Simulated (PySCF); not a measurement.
# C6N6Ni (-2): ligand-field states, part 3 of 3

PySCF 2.14.0. Atoms count from 0.

## 8. Ligand-field states: state-averaged CASSCF (polar angle and twist at [49.1, 0]°) in water

The job: settings as JSON, then the geometry in Å.

```
{"job": {"kind": "lf", "basis": {"metal": "x2c-TZVPall", "ligand": "x2c-SVPall"}, "nevpt": true, "solvent": "water", "reuse": true}, "charge": -2, "metal": "Ni", "open_shell": "d6"}
Ni     0.000000     0.000000     0.000000
C      1.421005     0.000000     1.230913
N      2.301574     0.000000     1.993686
C     -0.710502     1.230626     1.230913
N     -1.150787     1.993221     1.993686
C     -0.710502    -1.230626     1.230913
N     -1.150787    -1.993221     1.993686
C      1.421005     0.000000    -1.230913
N      2.301574     0.000000    -1.993686
C     -0.710502     1.230626    -1.230913
N     -1.150787     1.993221    -1.993686
C     -0.710502    -1.230626    -1.230913
N     -1.150787    -1.993221    -1.993686
```

Method: state-averaged CASSCF of the metal d shell, SC-NEVPT2 on the averaged canonical orbitals, state-interaction spin-orbit coupling.

What it wrote:

```text
basis functions 216, electrons 108, active (6e, 5o)
start from the orbitals of the previous structure
stage 1: DIIS on the effective Fock matrix, level shift 0.30
cycle   1  E = -2059.0720706438  dE = -2.059e+03  max|g| = 2.648e+00
cycle   2  E = -2070.2047651046  dE = -1.113e+01  max|g| = 8.694e-01
cycle   3  E = -2071.0242708005  dE = -8.195e-01  max|g| = 5.643e-01
cycle   4  E = -2071.6570805176  dE = -6.328e-01  max|g| = 1.055e+00
cycle   5  E = -2072.3140232543  dE = -6.569e-01  max|g| = 2.966e-01
cycle   6  E = -2072.3312358362  dE = -1.721e-02  max|g| = 1.624e-01
cycle   7  E = -2071.9954339673  dE =  3.358e-01  max|g| = 4.196e-01
cycle   8  E = -2071.4702658985  dE =  5.252e-01  max|g| = 8.974e-01
cycle   9  E = -2071.3804596714  dE =  8.981e-02  max|g| = 9.176e-01
cycle  10  E = -2071.3854696782  dE = -5.010e-03  max|g| = 8.824e-01
cycle  11  E = -2071.3747526730  dE =  1.072e-02  max|g| = 8.265e-01
cycle  12  E = -2071.4116188867  dE = -3.687e-02  max|g| = 8.372e-01
cycle  13  E = -2071.3799613526  dE =  3.166e-02  max|g| = 8.537e-01
cycle  14  E = -2071.3486527554  dE =  3.131e-02  max|g| = 8.608e-01
cycle  15  E = -2071.3261430096  dE =  2.251e-02  max|g| = 8.531e-01
stage 2: quasi-Newton rotations from the point of smallest gradient
cycle  17  E = -2072.3538770736  dE = -2.264e-02  max|g| = 2.855e-01
cycle  18  E = -2072.4477146076  dE = -9.384e-02  max|g| = 3.388e-02
cycle  20  E = -2072.4505868681  dE = -2.872e-03  max|g| = 3.216e-02
cycle  21  E = -2072.4521835890  dE = -1.597e-03  max|g| = 1.048e-02
cycle  22  E = -2072.4525209376  dE = -3.373e-04  max|g| = 7.153e-03
cycle  23  E = -2072.4526131638  dE = -9.223e-05  max|g| = 3.066e-03
cycle  24  E = -2072.4526379718  dE = -2.481e-05  max|g| = 1.909e-03
cycle  25  E = -2072.4526425360  dE = -4.564e-06  max|g| = 7.099e-04
cycle  26  E = -2072.4526437073  dE = -1.171e-06  max|g| = 2.162e-04
cycle  27  E = -2072.4526438568  dE = -1.495e-07  max|g| = 2.234e-04
cycle  28  E = -2072.4526439061  dE = -4.933e-08  max|g| = 5.345e-05
cycle  29  E = -2072.4526439112  dE = -5.109e-09  max|g| = 2.836e-05
cycle  30  E = -2072.4526439118  dE = -5.784e-10  max|g| = 9.150e-06
converged average energy = -2072.4526439118

 mult deg   label        CASSCF/cm-1   NEVPT2/cm-1
   1   1   1A1'                0.0           0.0
   3   1   3A1''            2384.6       56303.7
   1   1   1A2''           11749.1       58421.6
   3   1   3A2''             446.3       59048.9
   1   1   1A1''            6471.2       60089.6
   3   2   3E''              574.8       61856.3
   1   2   1E''             6911.5       79569.3
   1   2   1E''            17856.4       84897.0
   3   2   3E''             6810.6       87775.7
   5   1   5A1'             6414.0      102781.9
   1   1   1A1'            28390.8      117283.2
   5   2   5E'              3584.2      117700.6
   1   1   1A2'            30845.6      117923.5
   3   2   3E'             24312.8      119218.4
   3   1   3A1'            27157.3      119307.9
   3   1   3A2'            24265.9      119433.3
   1   1   1A1'            37302.5      119859.1
   3   2   3E'             22832.7      120452.0
   3   2   3E'             19843.6      123019.6
   3   1   3A1'            22045.6      124463.2
   3   1   3A2'            19998.8      124578.2
   3   1   3A2'            40315.7      125998.3
   1   2   1E'             31451.4      127358.8
   3   2   3E'             17387.1      127381.2
   1   2   1E'             32967.6      128348.0
   1   2   1E'             36249.4      128492.9
   1   2   1E'             24992.3      131372.1
   3   2   3E'             28299.3      131858.2
   3   2   3E'             35082.3      132823.2
   1   1   1A1'            33676.1      135827.1
   1   1   1A1'            47621.6      135965.2
   1   2   1E'             47994.9      137430.5
   1   1   1A2'            38301.1      142420.9
   1   2   1E'             46451.3      143249.7
   5   2   5E''            39213.2      156960.7
   3   1   3A2'            51311.1      161105.3
   3   2   3E''            54171.6      165835.6
   1   2   1E'             65899.4      166564.5
   3   1   3A1''           57863.0      169185.7
   3   1   3A2''           58241.1      170047.9
   3   2   3E''            62093.1      170118.6
   3   2   3E''            57784.1      170219.6
   1   1   1A1'            75317.9      171046.4
   1   1   1A1''           70680.7      172036.3
   3   1   3A2''           64425.9      173407.0
   1   2   1E''            62506.5      174006.3
   1   1   1A2''           76089.5      174734.6
   1   1   1A2''           63991.3      174860.1
   3   1   3A1''           66264.6      174995.5
   3   2   3E''            70497.4      175062.0
   1   1   1A1''           64151.3      175212.5
   3   2   3E''            63525.9      175283.9
   1   2   1E''            69091.7      177129.3
   1   2   1E''            75191.5      179996.4
   1   2   1E''            78213.3      180554.8
   3   1   3A2''           81480.0      186356.5
   3   2   3E'            111164.2      188159.2
   3   1   3A1''           82807.6      188448.0
   3   2   3E''            84619.1      188606.9
   1   2   1E''            94755.2      189664.7

spin-orbit levels / cm-1
      0.00  x1  1A1' 1.00
  56098.47  x1  3A1'' 0.92 1A2'' 0.08
  56276.18  x2  3A1'' 0.99
  58637.56  x1  1A2'' 0.92 3A1'' 0.08
  58701.61  x1  3A2'' 0.80 1A1'' 0.20
  59086.94  x2  3A2'' 0.99
  60446.27  x1  1A1'' 0.80 3A2'' 0.20
  61326.91  x2  3E'' 1.00
  61856.10  x1  3E'' 1.00
  61856.62  x1  3E'' 1.00
  62383.72  x1  3E'' 1.00
  62385.50  x1  3E'' 1.00
  79576.98  x2  1E'' 1.00
  84883.07  x2  1E'' 0.99
  87756.78  x1  3E'' 1.00
  87757.96  x1  3E'' 1.00
  87795.72  x2  3E'' 0.99
  87812.23  x2  3E'' 1.00
 102751.66  x1  5A1' 1.00
 102762.88  x2  5A1' 1.00
 102796.40  x2  5A1' 1.00
 117208.44  x2  5E' 1.00
 117209.84  x1  1A1' 0.96 3A2' 0.04
 117385.71  x1  5E' 0.96 3E' 0.04
 117385.93  x1  5E' 0.96 3E' 0.04
 117608.39  x1  5E' 0.94 3E' 0.05
 117608.45  x1  5E' 0.94 3E' 0.05
 117883.91  x2  5E' 0.95 3E' 0.05
 117932.57  x1  1A2' 1.00
 118221.91  x2  5E' 1.00
```

Wall time 29 s (1 thread of Arm Neoverse V2, shared host); peak memory 0.62 GiB.

Warnings kept with the result: an active orbital is not mainly the metal shell.

An active orbital is only 54 % metal, under the run's own bar for a metal shell, so levels, ζ, ground spin and magnetism of this run may not be those of the metal's shell and are not read here.

## 9. What came out

This closing draws on all 3 parts.

| quantity | value |
| --- | --- |
| ligand-field states | no level gives a usable value |

What this shows: Steps 2, 3, 4, 5, 6, 7, 8 are set aside: its active space failed the test for the metal's shell.
